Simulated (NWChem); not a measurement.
Molecule: C₃H₅F; SMILES C=C(C)F

```xyz
9

C     -1.0573    -0.9682     0.0000
C     -0.0595    -0.0885     0.0000
C     -0.1394     1.3950     0.0000
F      1.2087    -0.5229     0.0000
H     -2.0920    -0.6266     0.0000
H     -0.8522    -2.0397     0.0000
H      0.3715     1.8036     0.8865
H     -1.1817     1.7369     0.0000
H      0.3715     1.8036    -0.8865
```
Atoms are numbered in this order, from 1.

All runs: NWChem. Geometry optimised at PBE0/def2-SVP; all other runs use it. 

```
quantity                                                          level  value
--------------------------------------------------  -------------------  -----
solvation free energy (kcal/mol) in water            PBE0/def2-SVP, SMD    0.8
anisotropy (bohr³), static                               PBE0/def2-SVPD   17.8
vertical, lowest state with f > 0.02, singlet (eV)  PBE0/def2-SVPD, TDA   7.88
vertical ionisation energy, ΔSCF (eV)                      PBE/def2-SVP   9.53
dipole (D)                                                PBE0/def2-SVP   1.49
highest harmonic frequency (cm⁻¹)                         PBE0/def2-SVP   3310
```
